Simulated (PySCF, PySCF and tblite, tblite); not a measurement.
# C₇H₈O₂: telling isomers apart by computed NMR, part 2 of 4

PySCF and tblite. Atoms count from 0. The steps go on from the part before.

## (8) Couplings, isomer B, conformer 1: B3LYP/6-31G*+pcJ-1

What the job is given:

```
{"job": {"xc": "B3LYP", "basis": {"default": "6-31G*", "H": "pcJ-1"}, "nuclei": ["H", "F", "P", "Si", "B"], "kind": "j"}, "charge": 0, "multiplicity": 1}
C      2.321134    -1.115245    -0.154043
C      1.158641    -0.182799    -0.039363
C      1.246258     1.155783     0.039419
C      0.057830     1.997147     0.149029
O      0.093441     3.214013     0.222455
C     -1.177998     1.219321     0.161160
C     -1.168773    -0.121862     0.078250
C     -2.383510    -0.992753     0.084837
O     -0.025023    -0.835963    -0.021801
H      2.237566    -1.701087    -1.068017
H      3.252405    -0.559438    -0.166411
H      2.324953    -1.808499     0.685584
H      2.206984     1.643411     0.022965
H     -2.108660     1.756688     0.239651
H     -2.426461    -1.576164    -0.833524
H     -3.281178    -0.390197     0.170986
H     -2.334606    -1.690326     0.919443
```

Output:

```text
coarse grid: 14736 points
cycle   1  E = -421.8599257876  dE =  1.654e+00  |g| = 1.000e+00  |ddm| = 4.034e+00
cycle   2  E = -418.7643429490  dE =  3.096e+00  |g| = 2.955e+00  |ddm| = 3.900e+00
cycle   3  E = -421.9209383208  dE = -3.157e+00  |g| = 7.736e-01  |ddm| = 3.788e+00
cycle   4  E = -422.0694613636  dE = -1.485e-01  |g| = 2.153e-01  |ddm| = 7.808e-01
cycle   5  E = -422.0683802120  dE =  1.081e-03  |g| = 2.220e-01  |ddm| = 3.519e-01
cycle   6  E = -422.0797898088  dE = -1.141e-02  |g| = 3.564e-02  |ddm| = 2.134e-01
cycle   7  E = -422.0800644722  dE = -2.747e-04  |g| = 1.398e-02  |ddm| = 4.250e-02
cycle   8  E = -422.0801087230  dE = -4.425e-05  |g| = 3.195e-03  |ddm| = 1.314e-02
cycle   9  E = -422.0801110501  dE = -2.327e-06  |g| = 9.693e-04  |ddm| = 4.224e-03
final grid: 143848 points
cycle  10  E = -422.0056725775  dE = -4.109e-05  |g| = 6.840e-03  |ddm| = 2.955e-02
cycle  11  E = -422.0056616756  dE =  1.090e-05  |g| = 9.956e-03  |ddm| = 1.439e-02
cycle  12  E = -422.0056829101  dE = -2.123e-05  |g| = 2.856e-03  |ddm| = 1.122e-02
cycle  13  E = -422.0056845158  dE = -1.606e-06  |g| = 3.492e-04  |ddm| = 3.010e-03
cycle  14  E = -422.0056845304  dE = -1.467e-08  |g| = 2.192e-04  |ddm| = 4.625e-04
cycle  15  E = -422.0056845401  dE = -9.681e-09  |g| = 6.679e-05  |ddm| = 2.458e-04
cycle  16  E = -422.0056845413  dE = -1.215e-09  |g| = 1.293e-05  |ddm| = 7.825e-05
cycle  17  E = -422.0056845414  dE = -3.240e-11  |g| = 5.051e-06  |ddm| = 1.352e-05
converged SCF energy = -422.0056845414

Indirect spin-spin couplings (Hz)
  i      j    bonds     total        FC       PSO       DSO        SD
  9 H   10 H    2    -14.294   -13.780     2.142    -2.655         -
  9 H   11 H    2    -19.137   -18.791     2.119    -2.465         -
  9 H   12 H    4     -1.895    -1.556     0.715    -1.054         -
  9 H   13 H    6     -0.563    -0.160     0.765    -1.168         -
  9 H   15 H    6     -0.246     0.030     0.609    -0.886         -
  9 H   16 H    6     -0.173    -0.039     0.316    -0.450         -
 10 H   11 H    2    -14.297   -13.783     2.142    -2.655         -
 10 H   12 H    4      0.728     0.190    -1.180     1.717         -
 10 H   13 H    6     -0.381     0.030     0.808    -1.218         -
 10 H   14 H    6     -0.248     0.028     0.609    -0.885         -
 10 H   16 H    6     -0.246     0.030     0.609    -0.885         -
 11 H   12 H    4     -1.901    -1.563     0.713    -1.051         -
 11 H   13 H    6     -0.563    -0.160     0.765    -1.168         -
 11 H   14 H    6     -0.173    -0.038     0.320    -0.455         -
 11 H   15 H    6     -0.248     0.028     0.608    -0.884         -
 12 H   13 H    4      1.446     2.078     1.281    -1.913         -
 12 H   14 H    6     -0.564    -0.161     0.765    -1.168         -
 12 H   15 H    6     -0.381     0.030     0.808    -1.218         -
 12 H   16 H    6     -0.563    -0.159     0.765    -1.168         -
 13 H   14 H    4     -1.912    -1.575     0.711    -1.048         -
 13 H   15 H    4      0.725     0.189    -1.177     1.713         -
 13 H   16 H    4     -1.884    -1.544     0.718    -1.059         -
 14 H   15 H    2    -14.307   -13.794     2.143    -2.656         -
 14 H   16 H    2    -19.136   -18.790     2.118    -2.464         -
 15 H   16 H    2    -14.274   -13.760     2.142    -2.656         -
```

Run time: 25 s. Hardware: 1 thread of Intel Xeon Gold 6455B, shared host.

This run: HOMO -6.19 eV, LUMO -0.76 eV; dipole 4.72 D.

## (9) The ensemble, isomer B: properties at PBE0/pcSseg-1 in chloroform

What the job is given:

```
{"job": {"study": "conf", "smiles": "Cc1cc(=O)cc(C)o1", "search": {"seed": 7171, "n_embed": 60, "ff_keep": 14, "window": 2.5, "nmax": 3, "temps": [250, 298.15, 350], "t_ref": 298.15, "order": 0.001}, "level": {"nmr": {"xc": "PBE0", "basis": "pcSseg-1", "solvent": "chloroform"}, "j": {"xc": "B3LYP", "basis": {"default": "6-31G*", "H": "pcJ-1"}, "nuclei": ["H", "F", "P", "Si", "B"]}}, "kind": "conf"}, "charge": 0, "multiplicity": 1}
C      2.321134    -1.115245    -0.154043
C      1.158641    -0.182799    -0.039363
C      1.246258     1.155783     0.039419
C      0.057830     1.997147     0.149029
O      0.093441     3.214013     0.222455
C     -1.177998     1.219321     0.161160
C     -1.168773    -0.121862     0.078250
C     -2.383510    -0.992753     0.084837
O     -0.025023    -0.835963    -0.021801
H      2.237566    -1.701087    -1.068017
H      3.252405    -0.559438    -0.166411
H      2.324953    -1.808499     0.685584
H      2.206984     1.643411     0.022965
H     -2.108660     1.756688     0.239651
H     -2.426461    -1.576164    -0.833524
H     -3.281178    -0.390197     0.170986
H     -2.334606    -1.690326     0.919443
```

Output:

```text
conformer  sym    E(xTB)   E(DFT)   G(298.15 K)  weight  dipole/D
    1     C2v     0.000    0.000    0.000   1.0000    6.239

mean shielding (ppm) by class
class atoms           250 K   298.15 K      350 K
  0 C  0,7          163.947    163.947    163.947
  1 C  1,6           13.595     13.595     13.595
  2 C  2,5            65.94      65.94      65.94
  3 C  3              5.222      5.222      5.222
  4 O  4           -145.713   -145.713   -145.713
  5 O  8             82.126     82.126     82.126
  6 H  9,10,11       29.296     29.296     29.296
  7 H  12,13         25.452     25.452     25.452
```

The search (ETKDG and KDG, MMFF94s, GFN2-xTB) embedded 60 structures, kept 1 distinct ones after the force field and 1 after xTB; 1 was carried on (window 2.5 kcal/mol at the search's own energies). Energies: PBE0/pcSseg-1 in chloroform with D3(BJ).

The conformers at 298 K:

| no. | group | mirror pair | ΔE xTB | ΔE DFT | ΔG | weight (%) | μ (D) | A, B, C (GHz) |
| --- | --- | --- | --- | --- | --- | --- | --- | --- |
| 1 | C2v | no | 0.00 | 0.00 | 0.00 | 100.0 | 6.24 | 1.96, 1.80, 0.95 |

Energies in kcal/mol. ΔG holds xTB vibrations and rotation, symmetry numbers and mirror pairs.

Shifts against references run at the same level (¹H TMS 31.70, ¹³C TMS 187.6, ¹⁷O H2O 342.2 ppm of shielding), by class of atoms, at 298 K:

```csv
atoms,environment,average
C3,ring carbonyl carbon,182.4
"C1, C6",substituted aromatic carbon next to the ring oxygen,174.0
"C2, C5",aromatic CH,121.7
"C0, C7",methyl carbon on an aromatic ring,23.6
"H12, H13",hydrogen on an aromatic CH,6.25
"H9, H10, H11 and 3 more",hydrogen on a methyl carbon on an aromatic ring,2.40
O4,carbonyl oxygen,487.9
O8,aromatic ring oxygen,260.1
```

Couplings (Hz, B3LYP/6-31G*+pcJ-1; one pair named for each class), from conformers that hold 100 % of the weight:

| pair | bonds | average |
| --- | --- | --- |
| H9–H10 | 2 | -15.9 |
| H12–H13 | 4 | 1.4 |
| H9–H12 | 4 | -1.0 |

Effective distances for nuclear Overhauser effects, ⟨r⁻⁶⟩^(−1/6) over all pairs of two classes (Å): H9···H12 3.18.

## (10) GFN2-xTB relaxation, isomer C, conformer 1

What the job is given:

```
{"job": {"xc": "GFN2-xTB", "basis": "xTB", "kind": "relax"}, "charge": 0, "multiplicity": 1}
C     -2.417800    -0.682600     0.139000
C     -1.123100     0.049400     0.043800
C      0.093500    -0.753600     0.018200
C      1.278100    -0.141400    -0.070900
C      2.583700    -0.874000    -0.100900
O      1.389900     1.261100    -0.110100
C      0.284200     2.060400    -0.077100
O      0.351700     3.286100    -0.106300
C     -1.019400     1.377900     0.012800
H     -2.564300    -1.339000    -0.721000
H     -3.277700     0.011100     0.161900
H     -2.474100    -1.291700     1.051100
H     -0.004300    -1.831000     0.059200
H      2.457200    -1.959300    -0.074100
H      3.206100    -0.570200     0.743300
H      3.116900    -0.627000    -1.019300
H     -1.887600     2.035800     0.040500
```

Output:

```text
step      E/eV     max force
  0    -739.95984    1.821
  1    -740.05297    1.827
  2    -740.09457    0.832
  3    -740.11479    0.528
  4    -740.13378    0.305
  5    -740.14120    0.226
  6    -740.14566    0.200
  7    -740.14871    0.171
  8    -740.15018    0.072
  9    -740.15089    0.078
 10    -740.15159    0.085
 11    -740.15224    0.078
 12    -740.15266    0.062
 13    -740.15292    0.060
 14    -740.15317    0.064
 15    -740.15345    0.072
 16    -740.15371    0.050
 17    -740.15390    0.035
 18    -740.15390    0.035
 19    -740.15398    0.027
 20    -740.15418    0.050
 21    -740.15422    0.049
 22    -740.15427    0.036
 23    -740.15440    0.019
 24    -740.15442    0.020
 25    -740.15450    0.022
 26    -740.15454    0.018
 27    -740.15458    0.018
 28    -740.15462    0.017
 29    -740.15465    0.014
 30    -740.15469    0.013
 31    -740.15471    0.011
 32    -740.15473    0.011
 33    -740.15474    0.010
 34    -740.15476    0.009
 35    -740.15476    0.005
 36    -740.15477    0.003
```

Relaxing gained 0.195 eV and moved the atoms by 0.05 Å on average (rms).

## (11) Shieldings, isomer C, conformer 1: PBE0/pcSseg-1 in chloroform

What the job is given:

```
{"job": {"xc": "PBE0", "basis": "pcSseg-1", "solvent": "chloroform", "kind": "nmr", "pop": false}, "charge": 0, "multiplicity": 1}
C     -2.445155    -0.676285     0.141328
C     -1.128316     0.020965     0.055342
C      0.064901    -0.761450     0.017770
C      1.264285    -0.140893    -0.059791
C      2.583846    -0.837745    -0.106060
O      1.370628     1.192618    -0.103200
C      0.264847     2.027180    -0.071956
O      0.463024     3.215621    -0.116160
C     -1.015621     1.372117     0.011145
H     -2.572080    -1.338349    -0.714176
H     -3.264428     0.036394     0.161987
H     -2.483943    -1.287974     1.041688
H      0.005581    -1.835863     0.051323
H      2.452109    -1.914153    -0.070333
H      3.197750    -0.517223     0.733871
H      3.111167    -0.564636    -1.018442
H     -1.875592     2.021706     0.035756
```

Output:

```text
coarse grid: 14736 points
cycle   1  E = -421.2597424377  dE =  1.685e+00  |g| = 9.097e-01  |ddm| = 3.908e+00
cycle   2  E = -420.9304024585  dE =  3.293e-01  |g| = 1.601e+00  |ddm| = 2.244e+00
cycle   3  E = -421.4052779085  dE = -4.749e-01  |g| = 2.652e-01  |ddm| = 1.696e+00
cycle   4  E = -421.4184368075  dE = -1.316e-02  |g| = 7.727e-02  |ddm| = 2.573e-01
cycle   5  E = -421.4192764179  dE = -8.396e-04  |g| = 2.817e-02  |ddm| = 5.889e-02
cycle   6  E = -421.4194391087  dE = -1.627e-04  |g| = 6.168e-03  |ddm| = 2.515e-02
cycle   7  E = -421.4194464332  dE = -7.324e-06  |g| = 2.568e-03  |ddm| = 7.356e-03
final grid: 143848 points
cycle   8  E = -421.4934711384  dE = -1.926e-05  |g| = 1.583e-02  |ddm| = 4.358e-02
cycle   9  E = -421.4933836426  dE =  8.750e-05  |g| = 2.638e-02  |ddm| = 3.555e-02
cycle  10  E = -421.4935202591  dE = -1.366e-04  |g| = 1.935e-03  |ddm| = 2.372e-02
cycle  11  E = -421.4935210214  dE = -7.623e-07  |g| = 4.028e-04  |ddm| = 1.544e-03
cycle  12  E = -421.4935210448  dE = -2.334e-08  |g| = 1.800e-04  |ddm| = 4.136e-04
cycle  13  E = -421.4935210503  dE = -5.534e-09  |g| = 5.468e-05  |ddm| = 1.687e-04
cycle  14  E = -421.4935210509  dE = -6.596e-10  |g| = 1.110e-05  |ddm| = 5.095e-05
converged SCF energy = -421.4935210509

GIAO shielding tensors (ppm)
atom      isotropic    diamagn.    paramagn.     s11        s22        s33       span
  0 C      163.091     244.852     -81.761    148.162    153.772    187.339     39.177
  1 C       21.011     262.569    -241.558    -94.799    -10.373    168.205    263.004
  2 C       75.383     257.467    -182.084    -22.658     92.372    156.434    179.092
  3 C       14.960     255.848    -240.888    -85.628     25.115    105.394    191.022
  4 C      163.588     247.352     -83.764    146.743    154.331    189.688     42.945
  5 O       25.434     404.422    -378.988   -170.593      0.382    246.514    417.107
  6 C       19.997     245.667    -225.670    -77.368     67.450     69.908    147.276
  7 O      -37.598     399.314    -436.913   -255.189   -135.835    278.230    533.419
  8 C       72.218     255.482    -183.264    -11.470     88.154    139.971    151.442
  9 H       29.339      28.061       1.277     25.328     27.721     34.967      9.639
 10 H       29.613      28.596       1.018     25.099     28.751     34.990      9.891
 11 H       29.339      28.063       1.276     25.328     27.721     34.968      9.639
 12 H       25.536      35.357      -9.821     22.853     23.836     29.919      7.066
 13 H       29.549      29.172       0.377     25.023     28.904     34.720      9.696
 14 H       29.150      27.542       1.608     25.270     27.178     35.003      9.733
 15 H       29.151      27.542       1.609     25.265     27.186     35.002      9.737
 16 H       25.552      32.832      -7.280     22.279     24.746     29.631      7.352
```

Run time: 21 s. Hardware: 1 thread of Intel Xeon Gold 6455B, shared host.

Key values: HOMO -6.72 eV, LUMO -1.38 eV; dipole 6.73 D.

## (12) Couplings, isomer C, conformer 1: B3LYP/6-31G*+pcJ-1

The job, as its differences from that of step 11:

```diff
@@ -1,2 +1,2 @@
-{"job": {"xc": "PBE0", "basis": "pcSseg-1", "solvent": "chloroform", "kind": "nmr", "pop": false}, "charge": 0, "multiplicity": 1}
+{"job": {"xc": "B3LYP", "basis": {"default": "6-31G*", "H": "pcJ-1"}, "nuclei": ["H", "F", "P", "Si", "B"], "kind": "j"}, "charge": 0, "multiplicity": 1}
 C     -2.445155    -0.676285     0.141328
```

Output:

```text
coarse grid: 14736 points
cycle   1  E = -421.8844605920  dE =  1.658e+00  |g| = 9.992e-01  |ddm| = 4.030e+00
cycle   2  E = -421.2325379921  dE =  6.519e-01  |g| = 2.022e+00  |ddm| = 2.951e+00
cycle   3  E = -422.0567546265  dE = -8.242e-01  |g| = 4.021e-01  |ddm| = 2.410e+00
cycle   4  E = -422.0904516857  dE = -3.370e-02  |g| = 1.168e-01  |ddm| = 4.384e-01
cycle   5  E = -422.0924126293  dE = -1.961e-03  |g| = 5.095e-02  |ddm| = 1.091e-01
cycle   6  E = -422.0929692980  dE = -5.567e-04  |g| = 1.185e-02  |ddm| = 5.074e-02
cycle   7  E = -422.0929987998  dE = -2.950e-05  |g| = 5.047e-03  |ddm| = 1.536e-02
cycle   8  E = -422.0930050529  dE = -6.253e-06  |g| = 1.356e-03  |ddm| = 5.428e-03
final grid: 143848 points
cycle   9  E = -422.0175142218  dE = -4.285e-05  |g| = 7.376e-03  |ddm| = 3.301e-02
cycle  10  E = -422.0175002185  dE =  1.400e-05  |g| = 1.096e-02  |ddm| = 1.589e-02
cycle  11  E = -422.0175263339  dE = -2.612e-05  |g| = 2.737e-03  |ddm| = 1.140e-02
cycle  12  E = -422.0175278021  dE = -1.468e-06  |g| = 3.997e-04  |ddm| = 2.459e-03
cycle  13  E = -422.0175278280  dE = -2.598e-08  |g| = 1.751e-04  |ddm| = 4.446e-04
cycle  14  E = -422.0175278334  dE = -5.350e-09  |g| = 5.609e-05  |ddm| = 1.656e-04
cycle  15  E = -422.0175278341  dE = -7.030e-10  |g| = 1.383e-05  |ddm| = 5.741e-05
converged SCF energy = -422.0175278341

Indirect spin-spin couplings (Hz)
  i      j    bonds     total        FC       PSO       DSO        SD
  9 H   10 H    2    -13.877   -13.373     2.154    -2.658         -
  9 H   11 H    2    -19.754   -19.391     2.176    -2.539         -
  9 H   12 H    4     -0.198    -0.494    -0.510     0.805         -
  9 H   14 H    6     -1.020    -0.765     0.558    -0.813         -
  9 H   15 H    6     -0.853    -0.678     0.351    -0.526         -
  9 H   16 H    4     -2.352    -2.015     0.710    -1.046         -
 10 H   11 H    2    -13.877   -13.374     2.154    -2.658         -
 10 H   12 H    4     -0.197     0.275     1.112    -1.584         -
 10 H   13 H    6     -0.208     0.043     0.569    -0.819         -
 10 H   14 H    6     -0.358    -0.072     0.612    -0.897         -
 10 H   15 H    6     -0.358    -0.072     0.612    -0.897         -
 10 H   16 H    4      0.156    -0.401    -1.195     1.753         -
 11 H   12 H    4     -0.197    -0.493    -0.509     0.805         -
 11 H   14 H    6     -0.855    -0.680     0.350    -0.525         -
 11 H   15 H    6     -1.018    -0.763     0.558    -0.814         -
 11 H   16 H    4     -2.350    -2.014     0.710    -1.046         -
 12 H   13 H    4      0.664     0.128    -1.181     1.717         -
 12 H   14 H    4     -1.964    -1.628     0.715    -1.051         -
 12 H   15 H    4     -1.956    -1.619     0.717    -1.054         -
 12 H   16 H    4      0.784     1.462     1.221    -1.898         -
 13 H   14 H    2    -13.958   -13.441     2.153    -2.671         -
 13 H   15 H    2    -13.942   -13.424     2.153    -2.671         -
 13 H   16 H    6     -0.448    -0.043     0.808    -1.213         -
 14 H   15 H    2    -20.510   -20.172     2.102    -2.440         -
 14 H   16 H    6     -1.694    -1.296     0.773    -1.171         -
 15 H   16 H    6     -1.690    -1.292     0.774    -1.172         -
```

It took 24 s on 1 thread of Intel Xeon Gold 6455B, shared host.

In short: HOMO -6.17 eV, LUMO -1.26 eV; dipole 5.07 D.

## (13) The ensemble, isomer C: properties at PBE0/pcSseg-1 in chloroform

What the job is given:

```
{"job": {"study": "conf", "smiles": "Cc1cc(C)oc(=O)c1", "search": {"seed": 7171, "n_embed": 60, "ff_keep": 14, "window": 2.5, "nmax": 3, "temps": [250, 298.15, 350], "t_ref": 298.15, "order": 0.001}, "level": {"nmr": {"xc": "PBE0", "basis": "pcSseg-1", "solvent": "chloroform"}, "j": {"xc": "B3LYP", "basis": {"default": "6-31G*", "H": "pcJ-1"}, "nuclei": ["H", "F", "P", "Si", "B"]}}, "kind": "conf"}, "charge": 0, "multiplicity": 1}
C     -2.445155    -0.676285     0.141328
C     -1.128316     0.020965     0.055342
C      0.064901    -0.761450     0.017770
C      1.264285    -0.140893    -0.059791
C      2.583846    -0.837745    -0.106060
O      1.370628     1.192618    -0.103200
C      0.264847     2.027180    -0.071956
O      0.463024     3.215621    -0.116160
C     -1.015621     1.372117     0.011145
H     -2.572080    -1.338349    -0.714176
H     -3.264428     0.036394     0.161987
H     -2.483943    -1.287974     1.041688
H      0.005581    -1.835863     0.051323
H      2.452109    -1.914153    -0.070333
H      3.197750    -0.517223     0.733871
H      3.111167    -0.564636    -1.018442
H     -1.875592     2.021706     0.035756
```

Output:

```text
conformer  sym    E(xTB)   E(DFT)   G(298.15 K)  weight  dipole/D
    1     Cs      0.000    0.000    0.000   1.0000    6.733

mean shielding (ppm) by class
class atoms           250 K   298.15 K      350 K
  0 C  0            163.091    163.091    163.091
  1 C  1             21.011     21.011     21.011
  2 C  2             75.383     75.383     75.383
  3 C  3              14.96      14.96      14.96
  4 C  4            163.588    163.588    163.588
  5 O  5             25.434     25.434     25.434
  6 C  6             19.997     19.997     19.997
  7 O  7            -37.598    -37.598    -37.598
  8 C  8             72.218     72.218     72.218
  9 H  9,10,11        29.43      29.43      29.43
 10 H  12            25.536     25.536     25.536
 11 H  13,14,15      29.283     29.283     29.283
 12 H  16            25.552     25.552     25.552
```

The search (ETKDG and KDG, MMFF94s, GFN2-xTB) embedded 60 structures, kept 1 distinct ones after the force field and 1 after xTB; 1 was carried on (window 2.5 kcal/mol at the search's own energies). Energies: PBE0/pcSseg-1 in chloroform with D3(BJ).

The conformers at 298 K:

| no. | group | mirror pair | ΔE xTB | ΔE DFT | ΔG | weight (%) | μ (D) | A, B, C (GHz) |
| --- | --- | --- | --- | --- | --- | --- | --- | --- |
| 1 | Cs | no | 0.00 | 0.00 | 0.00 | 100.0 | 6.73 | 2.03, 1.75, 0.95 |

Energies in kcal/mol. ΔG holds xTB vibrations and rotation, symmetry numbers and mirror pairs.

Shifts against references run at the same level (¹H TMS 31.70, ¹³C TMS 187.6, ¹⁷O H2O 342.2 ppm of shielding), by class of atoms, at 298 K:

| atoms | environment | average |
| --- | --- | --- |
| C3 | substituted aromatic carbon next to the ring oxygen | 172.6 |
| C6 | ring carbonyl carbon | 167.6 |
| C1 | substituted aromatic carbon | 166.6 |
| C8 | aromatic CH | 115.4 |
| C2 | aromatic CH | 112.2 |
| C0 | methyl carbon on an aromatic ring | 24.5 |
| C4 | methyl carbon on an aromatic ring | 24.0 |
| H12 | hydrogen on an aromatic CH | 6.16 |
| H16 | hydrogen on an aromatic CH | 6.15 |
| H13, H14, H15 | hydrogen on a methyl carbon on an aromatic ring | 2.41 |
| H9, H10, H11 | hydrogen on a methyl carbon on an aromatic ring | 2.27 |
| O7 | carbonyl oxygen | 379.8 |
| O5 | aromatic ring oxygen | 316.8 |

Couplings (Hz, B3LYP/6-31G*+pcJ-1; one pair named for each class), from conformers that hold 100 % of the weight:

```
   pair  bonds  average
H13–H14      2    -16.1
 H9–H10      2    -15.8
 H9–H16      4     -1.5
H12–H13      4     -1.1
H12–H16      4      0.8
```

Effective distances for nuclear Overhauser effects, ⟨r⁻⁶⟩^(−1/6) over all pairs of two classes (Å): H9···H16 2.82; H12···H13 2.84; H9···H12 2.89.

[end of part 2 of 4]
